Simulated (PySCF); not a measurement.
# CH₄BF₂OP: electronic excitations at several levels of theory, part 2 of 2

PySCF 2.14.0. Atoms count from 0.

## 10. Ultraviolet spectrum: LC-wPBE/def2-SVPD

The job: settings as JSON, then the geometry in Å.

```
{"job": {"kind": "uv", "xc": "LC-wPBE", "basis": "def2-SVPD", "ip": true}, "charge": 0, "multiplicity": 1}
F     -2.534879    -0.518845     0.529530
C     -1.360272     0.033601     0.841407
F     -1.221661     1.139831     0.091132
O     -0.378844    -0.875944     0.598923
B      0.688183    -0.839296    -0.250413
P      1.189843     0.558133    -1.453698
H     -1.360159     0.320502     1.905981
H      1.306081    -1.876317    -0.298876
H      1.128316     1.702277    -0.614764
H      2.592607     0.335707    -1.366290
```

Level: TDDFT LC-wPBE/def2-SVPD, vertical, gas phase, core orbitals frozen in the response.

Standard output:

```text
coarse grid: 9536 points
cycle   1  E = -680.7416390060  dE =  8.927e-01  |g| = 9.104e-01  |ddm| = 3.621e+00
cycle   2  E = -680.7752925287  dE = -3.365e-02  |g| = 9.086e-01  |ddm| = 1.535e+00
cycle   3  E = -680.9065739636  dE = -1.313e-01  |g| = 5.907e-02  |ddm| = 8.019e-01
cycle   4  E = -680.9074802540  dE = -9.063e-04  |g| = 2.300e-02  |ddm| = 1.259e-01
cycle   5  E = -680.9076510912  dE = -1.708e-04  |g| = 6.464e-03  |ddm| = 4.621e-02
cycle   6  E = -680.9076671576  dE = -1.607e-05  |g| = 3.411e-03  |ddm| = 1.172e-02
cycle   7  E = -680.9076689718  dE = -1.814e-06  |g| = 7.458e-04  |ddm| = 5.129e-03
final grid: 90248 points
cycle   8  E = -681.0232535338  dE = -3.937e-05  |g| = 1.190e-02  |ddm| = 6.859e-02
cycle   9  E = -681.0232506787  dE =  2.855e-06  |g| = 1.255e-02  |ddm| = 1.621e-02
cycle  10  E = -681.0232740233  dE = -2.334e-05  |g| = 5.494e-04  |ddm| = 8.046e-03
cycle  11  E = -681.0232740802  dE = -5.689e-08  |g| = 2.897e-04  |ddm| = 1.076e-03
cycle  12  E = -681.0232740990  dE = -1.884e-08  |g| = 8.156e-05  |ddm| = 3.927e-04
cycle  13  E = -681.0232741009  dE = -1.894e-09  |g| = 1.750e-05  |ddm| = 1.298e-04
cycle  14  E = -681.0232741011  dE = -1.905e-10  |g| = 5.628e-06  |ddm| = 5.211e-05
converged SCF energy = -681.0232741011

Static polarisability (au): isotropic 59.255, principal 49.439 58.320 70.005

Singlet excitations
state   eV       nm        f      main configurations
  1   5.5866    221.9   0.05444   H->L 0.79, H-1->L 0.15
  2   6.8826    180.1   0.04527   H-1->L 0.64, H->L+3 0.11, H->L 0.10
  3   7.1285    173.9   0.07549   H->L+4 0.21, H->L+3 0.21, H->L+1 0.16
  4   7.3980    167.6   0.10823   H->L+1 0.51, H->L+3 0.26
  5   8.0388    154.2   0.14814   H->L+6 0.63, H->L+5 0.12
  6   8.6824    142.8   0.01830   H-2->L 0.38, H->L+4 0.23, H->L+1 0.09
  7   8.7480    141.7   0.05618   H-2->L 0.45, H->L+4 0.21
  8   9.1783    135.1   0.04428   H-1->L+1 0.44, H-1->L+3 0.10, H-1->L+2 0.10
  9   9.3176    133.1   0.02194   H->L+7 0.36, H->L+2 0.32
 10   9.4327    131.4   0.05137   H-1->L+3 0.26, H-1->L+1 0.21, H->L+2 0.09

Triplet excitations (Tamm-Dancoff, eV): 4.5101 5.8926 6.0888 6.6771
Vertical ionisation energy (delta-SCF) = 9.8064 eV
```

Wall time 47 s (1 thread of Arm Neoverse V2, shared host); peak memory 0.77 GiB.

In short: HOMO -10.14 eV, LUMO 1.16 eV; lowest singlet 5.59 eV.

## 11. Ultraviolet spectrum: PBE0/6-31G*

The job, as its differences from that of step 10:

```diff
@@ -1,2 +1,2 @@
-{"job": {"kind": "uv", "xc": "LC-wPBE", "basis": "def2-SVPD", "ip": true}, "charge": 0, "multiplicity": 1}
+{"job": {"kind": "uv", "xc": "PBE0", "basis": "6-31G*"}, "charge": 0, "multiplicity": 1}
 F     -2.534879    -0.518845     0.529530
```

Level: TDDFT PBE0/6-31G*, vertical, gas phase, core orbitals frozen in the response.

Standard output:

```text
coarse grid: 9536 points
cycle   1  E = -681.0489459848  dE =  7.995e-01  |g| = 8.452e-01  |ddm| = 2.914e+00
cycle   2  E = -680.9416863964  dE =  1.073e-01  |g| = 1.182e+00  |ddm| = 1.191e+00
cycle   3  E = -681.1757421187  dE = -2.341e-01  |g| = 4.705e-02  |ddm| = 7.073e-01
cycle   4  E = -681.1759690481  dE = -2.269e-04  |g| = 3.977e-02  |ddm| = 7.273e-02
cycle   5  E = -681.1762761642  dE = -3.071e-04  |g| = 7.074e-03  |ddm| = 3.154e-02
cycle   6  E = -681.1762867454  dE = -1.058e-05  |g| = 1.514e-03  |ddm| = 8.332e-03
cycle   7  E = -681.1762873249  dE = -5.795e-07  |g| = 2.942e-04  |ddm| = 1.738e-03
final grid: 90248 points
cycle   8  E = -681.1490711263  dE = -1.933e-05  |g| = 7.492e-03  |ddm| = 1.795e-02
cycle   9  E = -681.1490652102  dE =  5.916e-06  |g| = 9.690e-03  |ddm| = 1.168e-02
cycle  10  E = -681.1490825460  dE = -1.734e-05  |g| = 5.216e-04  |ddm| = 6.211e-03
cycle  11  E = -681.1490826160  dE = -7.000e-08  |g| = 1.729e-04  |ddm| = 7.702e-04
cycle  12  E = -681.1490826228  dE = -6.791e-09  |g| = 7.798e-05  |ddm| = 2.295e-04
cycle  13  E = -681.1490826238  dE = -1.045e-09  |g| = 1.483e-05  |ddm| = 5.683e-05
cycle  14  E = -681.1490826239  dE = -5.480e-11  |g| = 3.575e-06  |ddm| = 2.100e-05
converged SCF energy = -681.1490826239

Static polarisability (au): isotropic 49.185, principal 35.633 49.719 62.202

Singlet excitations
state   eV       nm        f      main configurations
  1   5.4884    225.9   0.07643   H->L 0.90
  2   6.7828    182.8   0.04459   H-1->L 0.89
  3   7.1696    172.9   0.06108   H->L+1 0.94
  4   8.0515    154.0   0.11041   H->L+2 0.90
  5   8.3143    149.1   0.01368   H-2->L 0.81, H-3->L 0.09
  6   8.8498    140.1   0.05171   H-3->L 0.73, H-5->L 0.13, H-2->L 0.10
  7   9.0390    137.2   0.01864   H-4->L 0.41, H-1->L+1 0.28, H-5->L 0.17
  8   9.1714    135.2   0.02277   H-1->L+1 0.51, H-5->L 0.29
  9   9.3956    132.0   0.10530   H->L+4 0.42, H->L+3 0.31, H-4->L 0.10
 10   9.4900    130.6   0.07128   H-4->L 0.41, H-5->L 0.23, H->L+3 0.09

Triplet excitations (Tamm-Dancoff, eV): 4.4043 5.9853 6.1334 6.8099
```

It took 8.8 s on 1 thread of Arm Neoverse V2, shared host; peak memory 0.52 GiB.

In short: HOMO -7.33 eV, LUMO -0.71 eV; lowest singlet 5.49 eV.

## 12. Ultraviolet spectrum: PBE0/def2-SVP

The job, as its differences from that of step 11:

```diff
@@ -1,2 +1,2 @@
-{"job": {"kind": "uv", "xc": "PBE0", "basis": "6-31G*"}, "charge": 0, "multiplicity": 1}
+{"job": {"kind": "uv", "xc": "PBE0", "basis": "def2-SVP"}, "charge": 0, "multiplicity": 1}
 F     -2.534879    -0.518845     0.529530
```

With the program's defaults for keys left out, this is: TDDFT PBE0/def2-SVP, vertical, gas phase, core orbitals frozen in the response.

Standard output:

```text
coarse grid: 9536 points
cycle   1  E = -680.6033971222  dE =  7.549e-01  |g| = 8.401e-01  |ddm| = 3.129e+00
cycle   2  E = -680.5003134446  dE =  1.031e-01  |g| = 1.162e+00  |ddm| = 1.297e+00
cycle   3  E = -680.7280430008  dE = -2.277e-01  |g| = 5.246e-02  |ddm| = 7.653e-01
cycle   4  E = -680.7283108217  dE = -2.678e-04  |g| = 4.094e-02  |ddm| = 8.059e-02
cycle   5  E = -680.7286342447  dE = -3.234e-04  |g| = 7.678e-03  |ddm| = 3.480e-02
cycle   6  E = -680.7286445083  dE = -1.026e-05  |g| = 1.651e-03  |ddm| = 8.214e-03
cycle   7  E = -680.7286451229  dE = -6.145e-07  |g| = 2.614e-04  |ddm| = 1.909e-03
final grid: 90248 points
cycle   8  E = -680.8165357144  dE = -2.430e-05  |g| = 7.073e-03  |ddm| = 2.172e-02
cycle   9  E = -680.8165294321  dE =  6.282e-06  |g| = 9.373e-03  |ddm| = 1.172e-02
cycle  10  E = -680.8165455064  dE = -1.607e-05  |g| = 6.804e-04  |ddm| = 6.444e-03
cycle  11  E = -680.8165456096  dE = -1.032e-07  |g| = 2.443e-04  |ddm| = 9.462e-04
cycle  12  E = -680.8165456211  dE = -1.146e-08  |g| = 6.976e-05  |ddm| = 2.303e-04
cycle  13  E = -680.8165456219  dE = -8.185e-10  |g| = 1.350e-05  |ddm| = 6.628e-05
converged SCF energy = -680.8165456219

Static polarisability (au): isotropic 49.337, principal 37.242 49.397 61.373

Singlet excitations
state   eV       nm        f      main configurations
  1   5.3816    230.4   0.07372   H->L 0.90
  2   6.6715    185.8   0.05961   H-1->L 0.90
  3   7.0947    174.8   0.04089   H->L+1 0.96
  4   7.8165    158.6   0.04670   H->L+2 0.96
  5   8.1579    152.0   0.01663   H-2->L 0.91
  6   8.7915    141.0   0.08727   H-3->L 0.77, H->L+3 0.09
  7   8.8590    140.0   0.02288   H->L+3 0.75, H-3->L 0.10
  8   9.0147    137.5   0.02099   H-4->L 0.39, H-1->L+1 0.31, H-5->L 0.19
  9   9.1200    135.9   0.03303   H-1->L+1 0.52, H-5->L 0.28
 10   9.3023    133.3   0.10072   H->L+4 0.74, H->L+3 0.11

Triplet excitations (Tamm-Dancoff, eV): 4.2925 5.9177 6.0903 6.9415
```

Run time: 9.9 s. Hardware: 1 thread of Arm Neoverse V2, shared host; peak memory 0.56 GiB.

In short: HOMO -7.40 eV, LUMO -0.91 eV; lowest singlet 5.38 eV.

## 13. Run by run: electronic excitations

Excitations and ground-state properties, with basis size and wall time:

```tsv
run	lowest singlet (eV)	brightest (eV)	f	gap (eV)	α (Å³)	μ (D)	functions	time
LDA/def2-SVPD	4.86	7.47	0.121	4.24	9.60	1.85	165	37 s
PBE/def2-SVPD	4.94	7.46	0.144	4.34	9.49	1.79	165	52 s
B3LYP/def2-SVPD	5.20	7.65	0.151	5.99	9.11	1.88	165	48 s
PBE0/def2-SVPD	5.28	7.86	0.116	6.41	9.03	1.93	165	33 s
BHandHLYP/def2-SVPD	5.58	7.89	0.127	8.44	8.68	2.02	165	32 s
CAM-B3LYP/def2-SVPD	5.39	7.74	0.122	8.81	8.96	1.97	165	40 s
wB97X-D/def2-SVPD	5.47	7.86	0.143	10.11	8.92	1.99	165	36 s
LC-wPBE/def2-SVPD	5.59	8.04	0.148	11.30	8.78	2.05	165	47 s
PBE0/6-31G*	5.49	8.05	0.110	6.62	7.29	2.06	96	8.8 s
PBE0/def2-SVP	5.38	9.30	0.101	6.49	7.31	2.04	108	9.9 s
```

## 14. Summary of results

This closing draws on all 2 parts.

```
                                quantity                                             value
                             point group                                                C1
    rotational constants (main isotopes)                              6.12, 1.66, 1.41 GHz
          lowest singlet (LDA/def2-SVPD)                       4.86 eV (255 nm), f = 0.067
brightest single state of those computed                       state 8, 7.47 eV, f = 0.121
                          lowest triplet                                           3.93 eV
       vertical ionisation energy (ΔSCF)                                           9.72 eV
       vertical electron affinity (ΔSCF)  -0.47 eV (unbound: the value hangs on the basis)
             range of the lowest singlet                                   4.86 to 5.59 eV
```

**Reading.** Single values in the summary come from the first sound run of each kind (LDA/def2-SVPD), which need not be the best level. The start of the PBE0/def2-SVP relaxation was shaken at random by about 0.01 Å, so part of the energy gained, and of the first lengths quoted, undoes that. The optimisation took 6 steps and gained 0.121 eV; among the close pairs (by a distance rule), O3–B4 changed most, from 1.322 to 1.364 Å. The first singlet state (HOMO→LUMO 0.94) lies at 4.86 eV and is bright; of the 10 states computed, the strongest absorption comes from state 8 at 7.47 eV. The lowest triplet lies 0.93 eV below the lowest singlet (triplets in Tamm-Dancoff, singlets in full TDDFT). The brightest state lies above −ε(HOMO) (6.51 eV), where this functional's continuum begins, so it hangs on the basis. ΔSCF puts the ionisation energy at 9.72 eV, 3.22 eV above −ε(HOMO). The lowest singlet runs from 4.86 eV (LDA/def2-SVPD) to 5.59 eV (LC-wPBE/def2-SVPD), while the orbital gap spans 4.24 to 11.30 eV. The lowest state need not be the same one in every run. The runs solved for a few states only, so the brightest column depends on that window.
